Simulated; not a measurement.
# Sr3BP: one candidate of a structure search, part 3 of 3

The task: take a trial cell of Sr3BP to zero force and stress.

DFT PBE, scalar-relativistic, plane waves, PAW.

### 4 Relaxation repeated from the relaxed cell

Contents of input.yaml:

```yaml
crystal:
  lattice:
    - [3.8288531272, 2.2105893837, 6.0448552772]
    - [-3.8288531272, 2.2105893837, 6.0448552772]
    - [0.0, -4.4211787673, 6.0448552772]
  atoms:
    - { symbol: Sr, position: [0.8551215136, 0.25, 0.6448784864] }
    - { symbol: Sr, position: [0.6448784864, 0.8551215136, 0.25] }
    - { symbol: Sr, position: [0.25, 0.6448784864, 0.8551215136] }
    - { symbol: Sr, position: [0.1448784864, 0.75, 0.3551215136] }
    - { symbol: Sr, position: [0.3551215136, 0.1448784864, 0.75] }
    - { symbol: Sr, position: [0.75, 0.3551215136, 0.1448784864] }
    - { symbol: B, position: [0.5, 0.5, 0.5] }
    - { symbol: B, position: [0.0, 0.0, 0.0] }
    - { symbol: P, position: [0.75, 0.75, 0.75] }
    - { symbol: P, position: [0.25, 0.25, 0.25] }
basis:
  ecutwfc: 420
kpoints:
  mp_grid: { grid: [6, 6, 6] }
hamiltonian:
  xc: pbe
scf:
  occupations: { method: gaussian, width: 0.1 }
output:
  forces: true
  stress: true
  eigenvalues: true
relax:
  adjacent_minimum: "off"
  f_tol: 0.01
  max_steps: 80
  cell: { stress_tol: 0.05 }
```

On the command line:

```console
> dft run input.yaml --threads 1 --pin off --max-ram 2560MiB --backend cpu --events-out ev --progress --plain --runs-dir out
```

The log of the run (excerpt; [...] marks lines left out):

```text
Warning: RAYON_NUM_THREADS=1 ignored (pool sized by the plan → 1); use --threads N
[...]
Pseudopotentials: kind: paw
Pseudopotential: Sr, paw, valence charge 10, recommended cutoff 420 eV (normal), Sr.paw
Pseudopotential: B, paw, valence charge 3, recommended cutoff 420 eV (normal), B.paw
Pseudopotential: P, paw, valence charge 5, recommended cutoff 420 eV (normal), P.paw
Functional definition: PBE
[...]
Crystal: 10 atoms, lattice volume = 306.983 Å³
[...]
    - { symbol: Sr, position: [0.2500000000000001, 0.6448784864000001, 0.8551215136] }
    - { symbol: Sr, position: [0.1448784864, 0.7500000000000001, 0.3551215136] }
    - { symbol: Sr, position: [0.3551215136, 0.1448784864, 0.75] }
    - { symbol: Sr, position: [0.7500000000000001, 0.3551215136, 0.14487848640000006] }
    - { symbol: B, position: [0.5, 0.5, 0.49999999999999994] }
    - { symbol: B, position: [0.0, 0.0, 0.0] }
    - { symbol: P, position: [0.7500000000000001, 0.7500000000000001, 0.75] }
    - { symbol: P, position: [0.25, 0.25, 0.24999999999999997] }
```

It took 1.8 min on 1 thread of Intel Xeon at 2.50GHz (Skylake/Cascade Lake), shared host; peak memory 0.74 GiB.

Relaxation path:

```
step  energy from step 1 (eV/cell)  largest force component (eV/Å)  pressure (GPa)  volume (Å³)
   1                        0.0000                          0.0042           -0.04       306.98
   2                        0.0000                          0.0042           -0.04       306.98
```

Step 1 is the start. Step 2 repeats the geometry before it on a plane-wave basis chosen anew for that cell, so its energy need not be comparable with the rows above.

Lengths and angles in the start's conventional setting:

|  | before | after | change |
| --- | --- | --- | --- |
| a (Å) | 7.658 | 7.658 | 0.0 % |
| b (Å) | 7.658 | 7.658 | 0.0 % |
| c (Å) | 18.135 | 18.135 | 0.0 % |
| volume (Å³/atom) | 30.70 | 30.70 | 0.0 % |
| shortest distance (Å) | 2.796 | 2.796 | 0.0 % |
| space group (0.01 Å) | R-3c | R-3c | same |

The run keeps the 12 symmetry operations of the start, so it could not have lowered the symmetry.

### 5 Variant: ecutwfc 350 eV, ecutrho_ratio 12, accuracy high

Changes to input.yaml since step 4:

```diff
@@ -17,3 +17,4 @@
 basis:
-  ecutwfc: 420
+  ecutwfc: "350 eV"
+  ecutrho_ratio: 12
 kpoints:
@@ -26,4 +27,4 @@
   forces: true
+  eigenvalues: true
   stress: true
-  eigenvalues: true
 relax:
@@ -33 +34,2 @@
   cell: { stress_tol: 0.05 }
+accuracy: high
```

On the command line:

```console
> dft run input.yaml --threads 1 --pin off --max-ram 2560MiB --backend cpu --events-out ev --progress --plain --runs-dir out
```

The log of the run (excerpt; [...] marks lines left out):

```text
Warning: basis.ecutwfc = 350 eV is below the records' recommended 420 eV, and the density's cutoff is lower with it unless basis.ecutrho_ratio is high enough to keep the records' density cutoff: compare with a run at a higher cutoff
Warning: RAYON_NUM_THREADS=1 ignored (pool sized by the plan → 1); use --threads N
[...]
Pseudopotentials: kind: paw
Pseudopotential: Sr, paw, valence charge 10, recommended cutoff 420 eV (normal), Sr.paw
Pseudopotential: B, paw, valence charge 3, recommended cutoff 420 eV (normal), B.paw
[...]
    - { symbol: Sr, position: [0.6448784864000001, 0.8551215136000002, 0.25000000000000006] }
    - { symbol: Sr, position: [0.2500000000000001, 0.6448784864000001, 0.8551215136] }
    - { symbol: Sr, position: [0.1448784864, 0.7500000000000001, 0.3551215136] }
    - { symbol: Sr, position: [0.3551215136, 0.1448784864, 0.75] }
    - { symbol: Sr, position: [0.7500000000000001, 0.3551215136, 0.14487848640000006] }
    - { symbol: B, position: [0.5, 0.5, 0.49999999999999994] }
    - { symbol: B, position: [0.0, 0.0, 0.0] }
    - { symbol: P, position: [0.7500000000000001, 0.7500000000000001, 0.75] }
    - { symbol: P, position: [0.25, 0.25, 0.24999999999999997] }
```

Wall time 1.8 min (1 thread of Intel Xeon at 2.50GHz (Skylake/Cascade Lake), shared host); peak memory 1.2 GiB.

```
    run     ending  energy change  pressure (GPa)  gap (eV)  force (eV/Å)  cycles     time
 step 4  converged              0             0.0      0.00          0.00       -  1.8 min
variant  converged  +3.0 meV/atom             0.0      0.00          0.00       -  1.8 min
```

Changing the cutoff, numerical grids and accuracy level moves the energy by +3.0 meV/atom. The log warns that the cutoff is under what these potentials recommend, so the shift holds truncation error. These settings are too coarse to quote as the system's properties.

### 6 Summary of results

This closing draws on all 3 parts. Changes of volume or cell count from the first structure of part 1.

| quantity | value |
| --- | --- |
| symmetry at the end (tolerance 0.05 Å) | space group R-3c (No. 167) |
| conventional cell | a = 7.658 Å, b = 7.658 Å, c = 18.135 Å, α = 90.00°, β = 90.00°, γ = 120.00° |
| volume | 30.70 Å³/atom |
| energy over the elements, black P | -0.05 eV/atom |
| gap on the mesh | none (metal) |

In words: The space group R-3c (No. 167) is kept, and the volume per atom shrinks by 7.3 % from the first guess. The formation energy of this structure is too near zero to say whether it is bound against the elements. No finished test with a distortion of lower symmetry is shown, so the end may be a saddle point.
